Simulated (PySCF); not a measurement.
**C2H6OSSi: core binding energies at several levels of theory**

How much do the core binding energies of C2H6OSSi (`C=CS[SiH2]O`) depend on the level of theory, and what does each level cost?

Computed with PySCF 2.14.0, with density-fitted response routines of our own, on a single molecule in the gas phase. Atoms are numbered from 0 throughout.

### Step 1. Starting geometry

11 atoms, charge 0, multiplicity 1; geometry from: GFN2-xTB. The atoms were then displaced at random by about 0.01 Å, so the start is not that level's minimum.

Bonds of the start (Å): C0–C1 1.32, C1–S2 1.74, S2–Si3 2.19, Si3–O4 1.58, C0–H5 1.05, C0–H6 1.08, C1–H7 1.07, Si3–H8 1.48, Si3–H9 1.47, O4–H10 0.93.

### Step 2. Optimising the geometry at PBE0-D3(BJ)/def2-SVP

Job settings and geometry (Å):

```
{"job": {"xc": "PBE0", "basis": "def2-SVP", "d3": "d3bj", "grid": 1, "shake": 0.01, "kind": "geom"}, "charge": 0, "multiplicity": 1}
C     -1.932440    -0.236820     0.266960
C     -1.452100     0.074640    -0.925090
S      0.208310     0.370290    -1.337830
Si     1.376530     0.040010     0.489380
O      2.886450     0.314380     0.113960
H     -1.353230    -0.298240     1.146430
H     -3.002100    -0.369300     0.378790
H     -2.053520     0.177320    -1.805240
H      0.997630     1.038280     1.510790
H      1.133720    -1.352740     0.894990
H      3.228860     0.216350    -0.748830
```

Launch:

```
> OMP_NUM_THREADS=1 python probes_run.py task.json out
```

The driver reads the jobs from task.json and runs them one after another.

Log:

```text
step   0  E = -841.98909098  max force = 0.053998
step   1  E = -841.99763116  max force = 0.006764
step   2  E = -841.99794242  max force = 0.005764
step   3  E = -841.99848570  max force = 0.004284
step   4  E = -841.99870493  max force = 0.002166
step   5  E = -841.99897100  max force = 0.003908
step   6  E = -841.99915424  max force = 0.003792
step   7  E = -841.99924752  max force = 0.001493
step   8  E = -841.99927104  max force = 0.000694
step   9  E = -841.99927646  max force = 0.000478
step  10  E = -841.99927939  max force = 0.000175
optimisation converged
```

Wall time 42 s (1 thread of Arm Neoverse V2, shared host); peak memory 0.45 GiB.

Relaxation path:

```csv
step,energy from step 0 (eV),largest force component (eV/Å)
0,0.0000,2.7767
1,-0.2324,0.3478
2,-0.2409,0.2964
3,-0.2556,0.2203
4,-0.2616,0.1114
5,-0.2688,0.2010
6,-0.2738,0.1950
7,-0.2764,0.0768
8,-0.2770,0.0357
9,-0.2772,0.0246
10,-0.2772,0.0090
```

Close pairs (by a distance rule), those that changed most:

```csv
bond,before (Å),after (Å),change (Å)
Si3–O4,1.580,1.657,+0.078
C0–H5,1.055,1.094,+0.039
S2–Si3,2.194,2.159,-0.035
O4–H10,0.933,0.962,+0.029
C1–S2,1.736,1.765,+0.029
C1–H7,1.071,1.095,+0.024
Si3–H9,1.471,1.493,+0.022
C0–C1,1.322,1.336,+0.014
```

The final coordinates are the input of the step that follows.

```csv
at the end point,value
point group (found at 0.08 Å tolerance),C1
"rotational constants (GHz, main isotopes)","6.734, 1.843, 1.503"
dipole moment (D),1.61
```

### Step 3. Core-electron binding energies: SCAN, X2C

Job settings and geometry (Å):

```
{"job": {"kind": "xps"}, "charge": 0, "multiplicity": 1}
C     -1.930622    -0.095018     0.326452
C     -1.404867     0.267060    -0.847533
S      0.194122     0.949840    -1.150552
Si     1.353499     0.015885     0.413361
O      2.947717     0.116696    -0.028897
H     -1.406327     0.024985     1.278847
H     -2.934805    -0.524628     0.365389
H     -1.988148     0.160778    -1.768477
H      1.264848     0.725433     1.716069
H      0.842175    -1.381084     0.542985
H      3.186184    -0.279002    -0.872755
```

Level: delta-SCF UKS SCAN, pcX-2 on the ionised atom, pcseg-1 elsewhere, spin-free X2C.

Log:

```text
ground state, core basis on atom 0 (C), 139 functions
  cycle   1  E = -844.16252898  |g| = 7.26e-01
  cycle   2  E = -843.90469411  |g| = 1.34e+00
  cycle   3  E = -844.26584224  |g| = 1.55e-01
  cycle   4  E = -844.27142429  |g| = 5.40e-02
  cycle   5  E = -844.27217191  |g| = 2.34e-02
  cycle   6  E = -844.27230848  |g| = 9.73e-03
  cycle   7  E = -844.27233305  |g| = 2.59e-03
  cycle   8  E = -844.27233401  |g| = 9.69e-04
  cycle   9  E = -844.27233471  |g| = 2.81e-04
  E(ground) = -844.32520160 Eh
hole in C 1s of atom 0
  cycle   1  E = -833.01664458  |g| = 1.51e+00
  cycle   2  E = -831.75204884  |g| = 2.04e+00
  cycle   3  E = -833.37430231  |g| = 6.03e-01
  cycle   4  E = -833.46028442  |g| = 4.85e-01
  cycle   5  E = -833.60095145  |g| = 8.52e-02
  cycle   6  E = -833.60378393  |g| = 3.85e-02
  cycle   7  E = -833.60460414  |g| = 1.16e-02
  cycle   8  E = -833.60469208  |g| = 5.00e-03
  cycle   9  E = -833.60470735  |g| = 3.43e-03
  cycle  10  E = -833.60472070  |g| = 1.49e-03
  cycle  11  E = -833.60472356  |g| = 6.73e-04
  cycle  12  E = -833.60472592  |g| = 3.08e-04
  E(ion) = -833.65752883 Eh   <S^2> = 0.7842   hole on atom = 1.000   binding energy = 290.282 eV
ground state, core basis on atom 1 (C), 139 functions
  cycle   1  E = -844.27289433  |g| = 6.17e-02
  cycle   2  E = -844.27212068  |g| = 5.99e-02
  cycle   3  E = -844.27262371  |g| = 4.16e-02
  cycle   4  E = -844.27310199  |g| = 6.38e-03
  cycle   5  E = -844.27311491  |g| = 9.47e-04
  cycle   6  E = -844.27311726  |g| = 3.33e-04
  E(ground) = -844.32613318 Eh
hole in C 1s of atom 1
  cycle   1  E = -832.97866790  |g| = 1.51e+00
  cycle   2  E = -829.72341495  |g| = 2.68e+00
  cycle   3  E = -833.09942535  |g| = 9.48e-01
  cycle   4  E = -833.49082168  |g| = 4.14e-01
  cycle   5  E = -833.54179751  |g| = 2.11e-01
  cycle   6  E = -833.55942771  |g| = 9.78e-02
  cycle   7  E = -833.56584514  |g| = 2.81e-02
  cycle   8  E = -833.56647316  |g| = 1.11e-02
  cycle   9  E = -833.56673055  |g| = 7.34e-03
  cycle  10  E = -833.56690805  |g| = 5.70e-03
  cycle  11  E = -833.56700054  |g| = 3.05e-03
  cycle  12  E = -833.56701476  |g| = 1.18e-03
  cycle  13  E = -833.56701619  |g| = 5.04e-04
  cycle  14  E = -833.56701599  |g| = 2.01e-04
  E(ion) = -833.62027056 Eh   <S^2> = 0.8535   hole on atom = 1.000   binding energy = 291.321 eV
ground state, core basis on atom 2 (S), 150 functions
  cycle   1  E = -844.41895483  |g| = 4.05e-01
  cycle   2  E = -844.41865095  |g| = 5.14e-02
  cycle   3  E = -844.41728275  |g| = 8.79e-02
  cycle   4  E = -844.41930612  |g| = 1.17e-02
  cycle   5  E = -844.41933418  |g| = 7.45e-03
  cycle   6  E = -844.41935012  |g| = 1.08e-03
  cycle   7  E = -844.41934850  |g| = 1.33e-04
  E(ground) = -844.45804030 Eh
hole in S 1s of atom 2
  cycle   1  E = -752.17708516  |g| = 5.08e+00
  cycle   2  E = -752.04166746  |g| = 2.37e+00
  cycle   3  E = -751.79995893  |g| = 1.60e+00
  cycle   4  E = -753.29531493  |g| = 4.16e-01
  cycle   5  E = -753.36916600  |g| = 2.51e-01
  cycle   6  E = -753.39783884  |g| = 9.84e-02
  cycle   7  E = -753.40180031  |g| = 3.76e-02
  cycle   8  E = -753.40254012  |g| = 5.86e-03
  cycle   9  E = -753.40254846  |g| = 4.16e-03
  cycle  10  E = -753.40255548  |g| = 1.18e-03
  cycle  11  E = -753.40255629  |g| = 4.40e-04
  E(ion) = -753.43265780 Eh   <S^2> = 0.7515   hole on atom = 1.000   binding energy = 2476.927 eV
hole in S 2p of atom 2
  cycle   1  E = -837.72955738  |g| = 1.53e+00
  cycle   2  E = -837.30559902  |g| = 1.51e+00
  cycle   3  E = -837.96583438  |g| = 6.01e-01
  cycle   4  E = -838.14657314  |g| = 2.54e-01
  cycle   5  E = -838.17407639  |g| = 1.15e-01
  cycle   6  E = -838.18028951  |g| = 4.12e-02
  cycle   7  E = -838.18109109  |g| = 1.15e-02
  cycle   8  E = -838.18112409  |g| = 7.54e-03
  cycle   9  E = -838.18114863  |g| = 1.14e-03
  cycle  10  E = -838.18115207  |g| = 6.60e-04
  cycle  11  E = -838.18115155  |g| = 4.03e-04
  E(ion) = -838.22479358 Eh   <S^2> = 0.7545   hole on atom = 1.001   binding energy = 169.615 eV
  2p3/2 = 169.066 eV   2p1/2 = 170.305 eV
ground state, core basis on atom 3 (Si), 150 functions
  cycle   1  E = -844.37337841  |g| = 2.90e-01
  cycle   2  E = -844.37323990  |g| = 5.55e-02
  cycle   3  E = -844.37270524  |g| = 6.23e-02
  cycle   4  E = -844.37374449  |g| = 1.42e-02
  cycle   5  E = -844.37379906  |g| = 1.22e-03
  cycle   6  E = -844.37379771  |g| = 3.11e-04
  E(ground) = -844.38504181 Eh
hole in Si 1s of atom 3
  cycle   1  E = -775.40551681  |g| = 4.35e+00
  cycle   2  E = -774.20681764  |g| = 2.56e+00
  cycle   3  E = -771.87749361  |g| = 2.24e+00
  cycle   4  E = -776.01487849  |g| = 9.84e-01
  cycle   5  E = -776.40958606  |g| = 3.26e-01
  cycle   6  E = -776.45267318  |g| = 1.25e-01
  cycle   7  E = -776.45980910  |g| = 5.86e-02
  cycle   8  E = -776.46158364  |g| = 2.14e-02
  cycle   9  E = -776.46182464  |g| = 4.43e-03
  cycle  10  E = -776.46183435  |g| = 2.03e-03
  cycle  11  E = -776.46183674  |g| = 7.20e-04
  cycle  12  E = -776.46183589  |g| = 2.51e-04
  E(ion) = -776.48171135 Eh   <S^2> = 0.7525   hole on atom = 1.000   binding energy = 1847.744 eV
hole in Si 2p of atom 3
  cycle   1  E = -840.07026927  |g| = 1.24e+00
  cycle   2  E = -839.26236737  |g| = 1.52e+00
  cycle   3  E = -840.20756632  |g| = 5.08e-01
  cycle   4  E = -840.37845237  |g| = 1.69e-01
  cycle   5  E = -840.38404412  |g| = 1.45e-01
  cycle   6  E = -840.39480470  |g| = 2.57e-02
  cycle   7  E = -840.39513891  |g| = 8.40e-03
  cycle   8  E = -840.39516703  |g| = 5.12e-03
  cycle   9  E = -840.39518215  |g| = 1.21e-03
  cycle  10  E = -840.39518253  |g| = 6.53e-04
  cycle  11  E = -840.39518439  |g| = 2.27e-04
  E(ion) = -840.41761626 Eh   <S^2> = 0.7521   hole on atom = 1.003   binding energy = 107.959 eV
  2p3/2 = 107.784 eV   2p1/2 = 108.411 eV
ground state, core basis on atom 4 (O), 139 functions
  cycle   1  E = -844.30322009  |g| = 9.95e-02
  cycle   2  E = -844.30258816  |g| = 7.25e-02
  cycle   3  E = -844.30293718  |g| = 5.93e-02
  cycle   4  E = -844.30354742  |g| = 5.30e-03
  cycle   5  E = -844.30355715  |g| = 1.87e-03
  cycle   6  E = -844.30355704  |g| = 5.12e-04
  cycle   7  E = -844.30355840  |g| = 9.08e-05
  E(ground) = -844.35385849 Eh
hole in O 1s of atom 4
  cycle   1  E = -823.68404888  |g| = 2.22e+00
  cycle   2  E = -821.70309895  |g| = 2.54e+00
  cycle   3  E = -824.11160052  |g| = 8.11e-01
  cycle   4  E = -824.40389842  |g| = 3.97e-01
  cycle   5  E = -824.48790914  |g| = 1.50e-01
  cycle   6  E = -824.49835489  |g| = 6.27e-02
  cycle   7  E = -824.50023336  |g| = 2.34e-02
  cycle   8  E = -824.50050082  |g| = 9.67e-03
  cycle   9  E = -824.50055967  |g| = 2.54e-03
  cycle  10  E = -824.50056376  |g| = 9.69e-04
  cycle  11  E = -824.50056415  |g| = 3.62e-04
  E(ion) = -824.55186501 Eh   <S^2> = 0.7620   hole on atom = 1.000   binding energy = 538.840 eV
```

Wall time 35 s (1 thread of Arm Neoverse V2, shared host); peak memory 0.53 GiB.

The holes in one table. −ε is the ground-state orbital energy:

```
       hole  stands for                  environment  ΔSCF (eV; 2p as the shell's mean)  −ε (eV)   ⟨S²⟩
  C1s on C0          C0         terminal =CH2 carbon                             290.28    273.9  0.784
  C1s on C1          C1                    alkene CH                  291.32 (doubtful)    275.0  0.854
  S1s on S2          S2       sulfur bonded to C, Si                            2476.93   2415.1  0.751
  S2p on S2          S2       sulfur bonded to C, Si                             169.48    158.2  0.754
Si1s on Si3         Si3  silicon bonded to O, S, 2 H                            1847.74   1794.5  0.752
Si2p on Si3         Si3  silicon bonded to O, S, 2 H                             107.99     97.2  0.752
  O1s on O4          O4       oxygen bonded to Si, H                             538.84    517.1  0.762
```

Doubtful: the ion did not converge, its hole moved, or its ⟨S²⟩ is well above 0.75.

With the spin-orbit splitting: S2 2p3/2 169.07, 2p1/2 170.30 eV; Si3 2p3/2 107.78, 2p1/2 108.41 eV. The table gives each 2p level as the mean over the whole 2p shell (two parts 2p3/2, one part 2p1/2), which differs a little from the single hole in the log.

### Step 4. X-ray photoelectron lines: B3LYP, X2C

The job, as its differences from that of step 3:

```diff
@@ -1,2 +1,2 @@
-{"job": {"kind": "xps"}, "charge": 0, "multiplicity": 1}
+{"job": {"kind": "xps", "xc": "B3LYP"}, "charge": 0, "multiplicity": 1}
 C     -1.930622    -0.095018     0.326452
```

Method: delta-SCF UKS B3LYP, pcX-2 on the ionised atom, pcseg-1 elsewhere, spin-free X2C.

Log:

```text
ground state, core basis on atom 0 (C), 139 functions
  cycle   1  E = -844.26747269  |g| = 7.26e-01
  cycle   2  E = -844.06961545  |g| = 1.24e+00
  cycle   3  E = -844.37038751  |g| = 1.11e-01
  cycle   4  E = -844.37325745  |g| = 4.11e-02
  cycle   5  E = -844.37372902  |g| = 1.29e-02
  cycle   6  E = -844.37376461  |g| = 5.49e-03
  cycle   7  E = -844.37377255  |g| = 9.98e-04
  cycle   8  E = -844.37377383  |g| = 3.92e-04
  E(ground) = -844.37348590 Eh
hole in C 1s of atom 0
  cycle   1  E = -833.12136221  |g| = 1.51e+00
  cycle   2  E = -832.14701488  |g| = 1.95e+00
  cycle   3  E = -833.56751054  |g| = 4.65e-01
  cycle   4  E = -833.61706526  |g| = 3.72e-01
  cycle   5  E = -833.69921740  |g| = 6.57e-02
  cycle   6  E = -833.70095311  |g| = 2.34e-02
  cycle   7  E = -833.70131231  |g| = 3.43e-03
  cycle   8  E = -833.70132536  |g| = 1.52e-03
  cycle   9  E = -833.70132968  |g| = 1.16e-03
  cycle  10  E = -833.70132942  |g| = 6.04e-04
  cycle  11  E = -833.70133081  |g| = 1.76e-04
  E(ion) = -833.70105234 Eh   <S^2> = 0.7683   hole on atom = 1.000   binding energy = 290.412 eV
ground state, core basis on atom 1 (C), 139 functions
  cycle   1  E = -844.37420596  |g| = 4.38e-02
  cycle   2  E = -844.37403110  |g| = 3.17e-02
  cycle   3  E = -844.37412808  |g| = 2.48e-02
  cycle   4  E = -844.37428335  |g| = 3.35e-03
  cycle   5  E = -844.37428992  |g| = 3.43e-04
  E(ground) = -844.37398906 Eh
hole in C 1s of atom 1
  cycle   1  E = -833.08787088  |g| = 1.52e+00
  cycle   2  E = -831.53184197  |g| = 2.27e+00
  cycle   3  E = -833.52327521  |g| = 5.34e-01
  cycle   4  E = -833.59234333  |g| = 4.14e-01
  cycle   5  E = -833.66050408  |g| = 1.00e-01
  cycle   6  E = -833.66512449  |g| = 2.53e-02
  cycle   7  E = -833.66547731  |g| = 1.27e-02
  cycle   8  E = -833.66559400  |g| = 3.93e-03
  cycle   9  E = -833.66563721  |g| = 2.24e-03
  cycle  10  E = -833.66566771  |g| = 1.09e-03
  cycle  11  E = -833.66567183  |g| = 3.78e-04
  E(ion) = -833.66537082 Eh   <S^2> = 0.7815   hole on atom = 1.000   binding energy = 291.396 eV
ground state, core basis on atom 2 (S), 150 functions
  cycle   1  E = -844.50796342  |g| = 2.22e-01
  cycle   2  E = -844.50807436  |g| = 3.72e-02
  cycle   3  E = -844.50808386  |g| = 2.47e-02
  cycle   4  E = -844.50818305  |g| = 7.45e-03
  cycle   5  E = -844.50819814  |g| = 1.57e-03
  cycle   6  E = -844.50819677  |g| = 3.80e-04
  E(ground) = -844.50794554 Eh
hole in S 1s of atom 2
  cycle   1  E = -752.34890996  |g| = 5.14e+00
  cycle   2  E = -752.52456932  |g| = 2.26e+00
  cycle   3  E = -752.86967848  |g| = 1.13e+00
  cycle   4  E = -753.46131137  |g| = 4.16e-01
  cycle   5  E = -753.54105007  |g| = 2.05e-01
  cycle   6  E = -753.55996584  |g| = 5.00e-02
  cycle   7  E = -753.56109962  |g| = 1.75e-02
  cycle   8  E = -753.56125545  |g| = 3.45e-03
  cycle   9  E = -753.56126019  |g| = 9.03e-04
  cycle  10  E = -753.56126037  |g| = 2.43e-04
  E(ion) = -753.56105587 Eh   <S^2> = 0.7515   hole on atom = 1.000   binding energy = 2474.791 eV
hole in S 2p of atom 2
  cycle   1  E = -837.84863157  |g| = 1.52e+00
  cycle   2  E = -837.67028935  |g| = 1.33e+00
  cycle   3  E = -838.19717430  |g| = 3.94e-01
  cycle   4  E = -838.26743778  |g| = 1.88e-01
  cycle   5  E = -838.28346240  |g| = 6.40e-02
  cycle   6  E = -838.28542208  |g| = 1.62e-02
  cycle   7  E = -838.28555771  |g| = 2.29e-03
  cycle   8  E = -838.28555876  |g| = 1.84e-03
  cycle   9  E = -838.28556112  |g| = 2.14e-04
  E(ion) = -838.28533192 Eh   <S^2> = 0.7527   hole on atom = 1.001   binding energy = 169.326 eV
  2p3/2 = 168.822 eV   2p1/2 = 170.048 eV
ground state, core basis on atom 3 (Si), 150 functions
  cycle   1  E = -844.44702373  |g| = 1.68e-01
  cycle   2  E = -844.44712326  |g| = 4.57e-02
  cycle   3  E = -844.44717241  |g| = 3.11e-02
  cycle   4  E = -844.44735290  |g| = 1.25e-02
  cycle   5  E = -844.44739447  |g| = 2.11e-03
  cycle   6  E = -844.44739498  |g| = 2.53e-04
  E(ground) = -844.44721930 Eh
hole in Si 1s of atom 3
  cycle   1  E = -775.51731792  |g| = 4.39e+00
  cycle   2  E = -775.22798850  |g| = 2.29e+00
  cycle   3  E = -775.97148689  |g| = 9.60e-01
  cycle   4  E = -776.52348333  |g| = 3.31e-01
  cycle   5  E = -776.57641758  |g| = 1.77e-01
  cycle   6  E = -776.59211613  |g| = 5.11e-02
  cycle   7  E = -776.59339127  |g| = 1.12e-02
  cycle   8  E = -776.59344584  |g| = 4.55e-03
  cycle   9  E = -776.59345469  |g| = 1.13e-03
  cycle  10  E = -776.59345560  |g| = 4.10e-04
  E(ion) = -776.59332154 Eh   <S^2> = 0.7518   hole on atom = 1.000   binding energy = 1846.399 eV
hole in Si 2p of atom 3
  cycle   1  E = -840.14923458  |g| = 1.23e+00
  cycle   2  E = -839.87931815  |g| = 1.22e+00
  cycle   3  E = -840.40063723  |g| = 3.39e-01
  cycle   4  E = -840.47092812  |g| = 1.11e-01
  cycle   5  E = -840.47505387  |g| = 7.71e-02
  cycle   6  E = -840.47822136  |g| = 1.14e-02
  cycle   7  E = -840.47828550  |g| = 3.16e-03
  cycle   8  E = -840.47828969  |g| = 1.46e-03
  cycle   9  E = -840.47829198  |g| = 3.90e-04
  E(ion) = -840.47813989 Eh   <S^2> = 0.7526   hole on atom = 1.002   binding energy = 108.004 eV
  2p3/2 = 107.759 eV   2p1/2 = 108.380 eV
ground state, core basis on atom 4 (O), 139 functions
  cycle   1  E = -844.40351708  |g| = 6.83e-02
  cycle   2  E = -844.40338892  |g| = 3.84e-02
  cycle   3  E = -844.40345377  |g| = 3.48e-02
  cycle   4  E = -844.40365934  |g| = 3.41e-03
  cycle   5  E = -844.40366075  |g| = 6.74e-04
  cycle   6  E = -844.40366274  |g| = 2.52e-04
  E(ground) = -844.40352875 Eh
hole in O 1s of atom 4
  cycle   1  E = -823.79924275  |g| = 2.23e+00
  cycle   2  E = -822.05008445  |g| = 2.51e+00
  cycle   3  E = -824.32008721  |g| = 7.01e-01
  cycle   4  E = -824.54937980  |g| = 3.21e-01
  cycle   5  E = -824.60362141  |g| = 1.06e-01
  cycle   6  E = -824.60873452  |g| = 4.13e-02
  cycle   7  E = -824.60953626  |g| = 1.46e-02
  cycle   8  E = -824.60963848  |g| = 4.70e-03
  cycle   9  E = -824.60965255  |g| = 1.07e-03
  cycle  10  E = -824.60965289  |g| = 3.96e-04
  E(ion) = -824.60952759 Eh   <S^2> = 0.7569   hole on atom = 1.000   binding energy = 538.622 eV
```

Wall time 43 s (1 thread of Arm Neoverse V2, shared host); peak memory 0.56 GiB.

The holes in one table. −ε is the ground-state orbital energy:

| hole | stands for | environment | ΔSCF (eV; 2p as the shell's mean) | −ε (eV) | ⟨S²⟩ |
| --- | --- | --- | --- | --- | --- |
| C1s on C0 | C0 | terminal =CH2 carbon | 290.41 | 277.3 | 0.768 |
| C1s on C1 | C1 | alkene CH | 291.40 | 278.2 | 0.782 |
| S1s on S2 | S2 | sulfur bonded to C, Si | 2474.79 | 2425.2 | 0.752 |
| S2p on S2 | S2 | sulfur bonded to C, Si | 169.23 | 160.4 | 0.753 |
| Si1s on Si3 | Si3 | silicon bonded to O, S, 2 H | 1846.40 | 1804.0 | 0.752 |
| Si2p on Si3 | Si3 | silicon bonded to O, S, 2 H | 107.97 | 99.8 | 0.753 |
| O1s on O4 | O4 | oxygen bonded to Si, H | 538.62 | 521.3 | 0.757 |

With the spin-orbit splitting: S2 2p3/2 168.82, 2p1/2 170.05 eV; Si3 2p3/2 107.76, 2p1/2 108.38 eV. The table gives each 2p level as the mean over the whole 2p shell (two parts 2p3/2, one part 2p1/2), which differs a little from the single hole in the log.

(Continued in part 2 of 4.)
